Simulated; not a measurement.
# PC2: from a guess to a relaxed structure, part 4 of 4

Aim: relax a trial structure of PC2 and see where it ends.

DFT PBE, scalar-relativistic, plane waves, PAW.

### 8 Relaxation repeated from the relaxed cell

File input.yaml:

```yaml
crystal:
  lattice:
    - [4.1826773533, 0.0, 0.0]
    - [-2.0913386767, 3.6223048437, 0.0]
    - [0.0, 0.0, 3.5438626064]
  atoms:
    - { symbol: P, position: [0.3333333333, 0.6666666667, 0.75] }
    - { symbol: P, position: [0.6666666667, 0.3333333333, 0.25] }
    - { symbol: C, position: [0.0, 0.0, 0.0] }
    - { symbol: C, position: [0.0, 0.0, 0.5] }
    - { symbol: C, position: [0.3333333333, 0.6666666667, 0.25] }
    - { symbol: C, position: [0.6666666667, 0.3333333333, 0.75] }
basis:
  ecutwfc: 420
kpoints:
  mp_grid: { grid: [12, 12, 10] }
hamiltonian:
  xc: pbe
scf:
  occupations: { method: gaussian, width: 0.1 }
output:
  forces: true
  stress: true
  eigenvalues: true
  write_density: true
  write_potential: true
  elf: true
  volumetric_format: npy
relax:
  adjacent_minimum: "off"
  f_tol: 0.01
  max_steps: 80
  cell: { stress_tol: 0.05 }
```

The run is started by

```bash
> dft run input.yaml --threads 1 --pin off --max-ram 2560MiB --backend cpu --events-out ev --progress --plain --runs-dir out
```

Output:

```text
Warning: RAYON_NUM_THREADS=1 ignored (pool sized by the plan → 1); use --threads N
Engine: dft, aarch64-unknown-linux-gnu
Pseudopotentials: kind: paw
Pseudopotential: P, paw, valence charge 5, recommended cutoff 420 eV (normal), P.paw
Pseudopotential: C, paw, valence charge 4, recommended cutoff 420 eV (normal), C.paw
Functional definition: PBE
  parameter kappa = 0.804
  parameter beta = 0.06672455060314922
  exchange = pbe_x(kappa = kappa, mu = beta*pi^2/3)
  correlation = pbe_c(beta = beta)
Crystal: 6 atoms, lattice volume = 53.693 Å³
Basis set: ecut = 420 eV, 1025 PW (Γ), exchange–correlation on 60×60×48 points (8 copies of the dense FFT grid, shifted against one another)
Bands: 19, of which v1, the nominal top of the filled ones, is band 13 counted from 1 (12 counted from 0)
Symmetry: 24 space group operations
Space group: P63/mmc (ITA 194), of the structure as read, at distance tolerance 3.8e-5 Å
k-points: 114 of 1440
Non-local potential: P, projectors of the file, l = 0: 2, l = 1: 2, l = 2: 2
Non-local potential: C, projectors of the file, l = 0: 2, l = 1: 2, l = 2: 1
PAW form: soft (Blöchl's): semilocal exchange-correlation on the pseudo side does not see the compensation charge
PAW one-centre angular grid: P, 110 points (default); XC on 64 Gauss nodes
PAW one-centre angular grid: C, 110 points (default); XC on 64 Gauss nodes
Initial density: superposition of atomic densities (neutral atoms: chi_scale 0, normalization atom), corrected by the library's trained network
Initial wavefunctions: pseudopotential atomic-orbital guess
Functional: x = pbe(κ = 0.804, μ = 0.2195149727645171), c = pbe(β = 0.06672455060314922)
SCF iter   1: F=—  HF=-2498.875079 eV  |F-HF|=—  |Δ(HF+E_count)|=         —  Δρ=1.55e-2  dr2=2.10e-1  ethr=1.77e-3  ⟨swp⟩=6.6  Hψ=12249  notcnv=0
preconditioner: auto → none  [metal: Δε(μ)=0.027 eV  Ē_g=9.663 eV  σ=0.100 eV  W_gap=0.15  n_scr=8 (ndim 8)  ℏωp=25.8 eV  f_vac=0.000  D(μ)=1.95/eV (n_scr^D=20)  sad-step TF]
SCF iter   2: F=—  HF=-2498.861848 eV  |F-HF|=—  |Δ(HF+E_count)|=   1.32e-2  Δρ=1.11e-2  dr2=1.29e-1  ethr=8.06e-4  ⟨swp⟩=1.0  Hψ=3080  notcnv=0
SCF iter   3: F=—  HF=-2498.839214 eV  |F-HF|=—  |Δ(HF+E_count)|=   2.26e-2  Δρ=1.61e-3  dr2=4.89e-4  ethr=4.95e-4  ⟨swp⟩=2.3  Hψ=2940  notcnv=0
SCF iter   4: F=—  HF=-2498.839359 eV  |F-HF|=—  |Δ(HF+E_count)|=   1.44e-4  Δρ=3.01e-4  dr2=5.52e-5  ethr=1.88e-6  ⟨swp⟩=2.2  Hψ=3667  notcnv=0  defer=21
SCF iter   5: F=—  HF=-2498.839375 eV  |F-HF|=—  |Δ(HF+E_count)|=   1.67e-5  Δρ=7.14e-5  dr2=2.07e-6  ethr=2.12e-7  ⟨swp⟩=2.5  Hψ=3433  notcnv=0  defer=94
SCF iter   6: F=-2498.839376 eV  HF=-2498.839376 eV  |F-HF|=2.29e-8  |Δ(HF+E_count)|=   4.49e-7  Δρ=1.10e-5  dr2=4.32e-8  ethr=3.85e-10  ⟨swp⟩=10.4  Hψ=15784  notcnv=0
SCF 1 converged in 6 iterations: F = -2498.839376 eV  dr2 = 4.32e-8
relax step   1: F+E_penalty+E_count = -2498.83937577 eV  Δ(F+E_penalty+E_count) = +0.000e0 eV  max|allowed force component| = 3.778e-17 eV/Å  Δτ_max = 0.0000 Å  P = +0.005 GPa  Ω = 53.693 Å³  (6 SCF iters, dr2 threshold 1.00e-7 eV, accepted)
Initial density: handed on by an earlier stage of this run
Initial wavefunctions: pseudopotential atomic-orbital guess (no wavefunctions were taken with the density)
iter 1 solved again at ethr=4.57e-7 eV; its pass at ethr=3.10e-3 eV (dr2=1.19e-4 eV) is discarded
SCF iter   1: F=—  HF=-2498.839352 eV  |F-HF|=—  |Δ(HF+E_count)|=         —  Δρ=1.13e-5  dr2=4.60e-8  ethr=4.57e-7  ⟨swp⟩=3.1  Hψ=17802  notcnv=0
eigensolver tolerance schedule: the retry pair's looser diagonalisation over-reported the residual by 2579.25 of it (diagonalisation noise at 0.61 of the residual, at the tolerance the schedule requests for it); recorded, not acted on — ethr = c·dr2/N_el stays at c = 1.0e-1
preconditioner: auto → none  [metal: Δε(μ)=0.025 eV  Ē_g=9.636 eV  σ=0.100 eV  W_gap=0.14  n_scr=8 (ndim 8)  ℏωp=25.8 eV  f_vac=0.000  D(μ)=1.89/eV (n_scr^D=20)]
SCF iter   2: F=—  HF=-2498.839376 eV  |F-HF|=—  |Δ(HF+E_count)|=   2.41e-5  Δρ=4.49e-6  dr2=5.85e-9  ethr=1.77e-10  ⟨swp⟩=2.3  Hψ=3724  notcnv=0
iter 3 did not close the SCF: its close was put off for the readings that it lacked (scf_convergence_deferred on its scf_iter line)
SCF iter   3: F=-2498.839376 eV  HF=-2498.839376 eV  |F-HF|=2.82e-11  |Δ(HF+E_count)|=  3.64e-10  Δρ=5.60e-7  dr2=5.22e-11  ethr=2.25e-11  ⟨swp⟩=2.2  Hψ=3669  notcnv=0
iter 4 did not close the SCF: its close was put off for the readings that it lacked (scf_convergence_deferred on its scf_iter line)
SCF iter   4: F=-2498.839376 eV  HF=-2498.839376 eV  |F-HF|=1.82e-12  |Δ(HF+E_count)|=  3.50e-11  Δρ=1.07e-7  dr2=2.16e-12  ethr=1.00e-12  ⟨swp⟩=1.0  Hψ=2166  notcnv=0
iter 5 did not close the SCF: its close was put off for the readings that it lacked (scf_convergence_deferred on its scf_iter line)
SCF iter   5: F=-2498.839376 eV  HF=-2498.839376 eV  |F-HF|=0.00e0  |Δ(HF+E_count)|=  2.27e-12  Δρ=1.52e-8  dr2=7.65e-14  ethr=1.00e-12  ⟨swp⟩=1.0  Hψ=2166  notcnv=0
iter 6 did not close the SCF: its close was put off for the readings that it lacked (scf_convergence_deferred on its scf_iter line)
SCF iter   6: F=-2498.839376 eV  HF=-2498.839376 eV  |F-HF|=4.55e-13  |Δ(HF+E_count)|=  4.55e-13  Δρ=4.69e-9  dr2=1.11e-14  ethr=1.00e-12  ⟨swp⟩=1.0  Hψ=2166  notcnv=0
SCF iter   7: F=-2498.839376 eV  HF=-2498.839376 eV  |F-HF|=0.00e0  |Δ(HF+E_count)|=  4.55e-13  Δρ=8.62e-10  dr2=1.80e-16  ethr=1.00e-12  ⟨swp⟩=3.1  Hψ=6967  notcnv=0
SCF 2 converged in 7 iterations: F = -2498.839376 eV  dr2 = 1.80e-16
relax step   2: F+E_penalty+E_count = -2498.83937579 eV  Δ(F+E_penalty+E_count) = -1.463e-8 eV  max|allowed force component| = 1.018e-16 eV/Å  Δτ_max = 0.0000 Å  P = +0.005 GPa  Ω = 53.693 Å³  stress off target by 3.50e-2 GPa  SCF on the basis re-selected at this cell (its energy is not comparable with the rows above)  (7 SCF iters)
basis re-selected at this cell: Δ(F+E_penalty+E_count) = -1.463e-8 eV, ΔP = -0.001 GPa vs the last step (what re-selecting the basis moved, of the pressure what is left beyond the Pulay correction that the steps carried, after the strain that the cell walked since its last selection, with what the two solves' SCF thresholds leave and, on support functions, any second-order correction that the steps lacked; it is no measure of the basis error at this ecutwfc). This SCF's stress stands 3.50e-2 GPa from its target on what of the cell is left free (relax.cell.stress_tol is 5.00e-2 GPa) and its largest allowed force component is 1.02e-16 eV/Å (relax.f_tol is 1.00e-2 eV/Å): within both
SCF converged after 7 iterations
Free energy (F): -2498.839376 eV
Harris-Foulkes:  -2498.839376 eV  (|F-HF|=0.00e0)
Internal energy: -2498.829924 eV  (E = F + TS)
E sigma→0 (E₀):  -2498.834650 eV
Entropy (-TS):   -0.009451 eV (-1.575 meV/atom)
Fermi energy:    11.533244 eV
--- Per-component energies (eV) ---
  E_band       = 111.570783
  E_kinetic    = 478.756169
  E_local      = -259.632471  (includes V_loc(G=0)·N_el)
  E_nonlocal   = 175.883120
  E_hartree    = 53.918790
  E_xc         = -312.324499
  E_vxc        = -356.376405  (∫ρ·V_xc dr)
  E_paw        = -1530.007791  (= ΣΔE_a)
  E_vpaw       = -34.897234  (= ΣTr[D̂ρ^β])
  E_aug_tail   = 0.000024  (compensation charges beyond the density's cutoff)
  E_ewald      = -1105.423266
  E_smearing   = -0.009451  (= −TS)
  E_closure    = 0.000000  (closes the sum)
  Σ components = -2498.839376   (vs F -2498.839376, Δ=0.00e0)
--- Forces (eV/Å), atoms counted from 1 ---
  atom   1  P     -0.00000000     0.00000000     0.00000000
  atom   2  P      0.00000000    -0.00000000     0.00000000
  atom   3  C      0.00000000     0.00000000     0.00000000
  atom   4  C      0.00000000    -0.00000000     0.00000000
  atom   5  C     -0.00000000    -0.00000000     0.00000000
  atom   6  C      0.00000000     0.00000000     0.00000000
  max |Σ_I F_I| component: 5.55e-17 eV/Å
--- Stress (GPa, compression-positive) ---
       -0.010512      -0.000000       0.000000
        0.000000      -0.010512       0.000000
        0.000000       0.000000       0.035005
  P = ⅓ Tr σ = 0.0047 GPa (0.047 kbar)
--- Band table (eV; the first three rows and the last of 114) ---
  k-point 0: bands = ["-6.9316", "-0.3826", "0.1150", "2.1892", "3.4920", "4.6607", "4.6607", "5.1860", "5.1860", "5.6533", "8.3781", "9.2095", "12.3003", "12.7414", "12.7414", "13.5549", "13.5549", "15.8746", "15.8746"]
  k-point 1: bands = ["-6.8290", "-0.3080", "0.1951", "1.0413", "4.4209", "4.7670", "4.7670", "5.2926", "5.2926", "5.3248", "7.8236", "10.2757", "12.2191", "12.2191", "12.7166", "12.8773", "12.8773", "15.7821", "15.7821"]
  k-point 2: bands = ["-6.5214", "-0.6080", "0.0430", "0.4346", "4.5362", "4.6148", "5.0852", "5.0852", "5.6114", "5.6114", "8.4380", "11.0313", "11.0313", "11.5744", "11.5744", "11.8523", "13.7375", "15.8441", "15.8441"]
  k-point 113: bands = ["-1.7100", "-1.7100", "-1.5266", "-1.5266", "-0.8475", "-0.8475", "8.2418", "8.2418", "8.4725", "8.4725", "8.7914", "8.7914", "13.8110", "13.8110", "15.4484", "15.4484", "15.6469", "15.6469", "15.7205"]
--- Relaxed structure (1 steps of the walk, 1 accepted, 1 SCFs on fresh bases) ---
  F+E_penalty+E_count = -2498.83937579 eV   max|allowed force component| = 1.018e-16 eV/Å   (the final SCF, on the basis selected at the relaxed cell)
  cell:  # Å, volume = 53.6928 Å³
    - [4.1826773532470805, 2.8867537719072604e-11, 0.0]
    - [-2.0913386766485402, 3.622304843731396, 0.0]
    - [0.0, 0.0, 3.5438626064]
  atoms:
    - { symbol: P, position: [0.3333333333333333, 0.6666666666666666, 0.7499999999999999] }
    - { symbol: P, position: [0.6666666666666666, 0.3333333333333333, 0.24999999999999994] }
    - { symbol: C, position: [0.0, 0.0, 0.0] }
    - { symbol: C, position: [0.0, 0.0, 0.4999999999999999] }
    - { symbol: C, position: [0.3333333333333333, 0.6666666666666666, 0.24999999999999994] }
    - { symbol: C, position: [0.6666666666666666, 0.3333333333333333, 0.7499999999999999] }
```

It took 17 s on 1 thread of Arm Neoverse V2, shared host; peak memory 0.38 GiB.

Relaxation path:

```csv
step,E - E(step 1) (eV/cell),largest force component (eV/Å),pressure (GPa),volume (Å³)
1,0.0000,0.0000,0.01,53.69
2,0.0000,0.0000,0.00,53.69
```

Step 1 is the start. Step 2 repeats the geometry before it on a plane-wave basis chosen anew for that cell, so its energy need not be comparable with the rows above.

|  | before | after | change |
| --- | --- | --- | --- |
| a (Å) | 4.183 | 4.183 | 0.0 % |
| b (Å) | 4.183 | 4.183 | 0.0 % |
| c (Å) | 3.544 | 3.544 | 0.0 % |
| volume (Å³/atom) | 8.95 | 8.95 | 0.0 % |
| shortest distance (Å) | 1.772 | 1.772 | 0.0 % |
| space group (0.01 Å) | P6_3/mmc | P6_3/mmc | same |

Forces and stress were held to the start's 24 operations: a distortion of lower symmetry was not tested.

Density in a lattice plane of the grid's cell (edges 4.18 and 3.54 Å, at 0.333 of the third edge), which holds P and C.

Ten even steps from ' ' (0.05 e/Å³) to '@' (1.81 e/Å³):
```
      ......        ....::==++######++==::....  
    ..........      ....--++##@@@@@@##++--....  
  ..............  ....::--**%%@@@@@@%%**--::....
  ..............  ....::==**%%@@@@@@%%**==::....
  ..............  ....::--**%%@@@@@@%%**--::....
    ..........      ....--++##@@@@@@##++--....  
      ......        ....::==++######++==::....  
      ......        ....::--==++**++==--::....  
                    ....::--==++++++==--::....  
                  ....::::--------------::::....
                  ....::--::::..  ..::::--::....
                  ....::--::..      ..::--::....
                  ....::--::::..  ..::::--::....
                  ....::::--------------::::....
                    ....::--==++++++==--::....  
      ......        ....::--==++**++==--::....  
```
Columns run along the first of these edges and rows up along the second, over one cell in 24 and 16 even steps from the bottom left corner. Atoms in the plane (fractional): P at (0.67, 0.25), C at (0.67, 0.75).

ELF in the same plane.

Ten even steps from ' ' (0.00) to '@' (0.88):
```
....::::::::::......::==**%%@@@@@@@@@@%%**==::..
..::::------::::..::--++##%%%%%%##%%%%%%##++--::
::::----------::::::==**####**==--==**####**==::
::------==------::--++##%%##==..  ..==##%%##==--
::::----------::::::==**####**==--==**####**==::
..::::------::::..::--++##%%%%%%##%%%%%%##++--::
....::::::::::......::==**%%@@@@@@@@@@%%**==::..
......::::::........::--++##@@@@@@@@@@##++--::..
....................::==**##%%@@@@@@%%##**==::..
..................::==******++======++******==::
::..............::--++####==..      ..==####++--
::::..........::::==**####==          ==####**==
::..............::--++####==..      ..==####++--
..................::==******++======++******==::
....................::==**##%%@@@@@@%%##**==::..
......::::::........::--++##@@@@@@@@@@##++--::..
```
Columns run along the first of these edges and rows up along the second, over one cell in 24 and 16 even steps from the bottom left corner. Atoms in the plane (fractional): P at (0.67, 0.25), C at (0.67, 0.75).

Both are smooth fields of the valence electrons: close to the nuclei they are not physical.

Maxima of ELF outside the ion cores: 0.88 on the C–P line, 0.7 Å from C; 0.79 in the shell around C, 0.7 Å from C; 0.77 on the P–C line, 0.9 Å from P.

### 9 Summary of results

What follows sums up all 4 parts. Changes of volume or cell count from the first structure of part 1.

| quantity | value |
| --- | --- |
| symmetry at the end (tolerance 0.05 Å) | space group P6_3/mmc (No. 194) |
| conventional cell | a = 4.183 Å, b = 4.183 Å, c = 3.544 Å, α = 90.00°, β = 90.00°, γ = 120.00° |
| volume | 8.95 Å³/atom |
| energy over the elements, black P | +2.72 eV/atom |
| gap on the mesh | none (metal) |

**Reading.** The space group P6_3/mmc (No. 194) is kept, and the volume per atom shrinks by 34.2 % from the first guess. The formation energy is positive, so the separate elements lie lower. No finished test with a distortion of lower symmetry is shown, so the end may be a saddle point. Other magnetic orders were not searched.
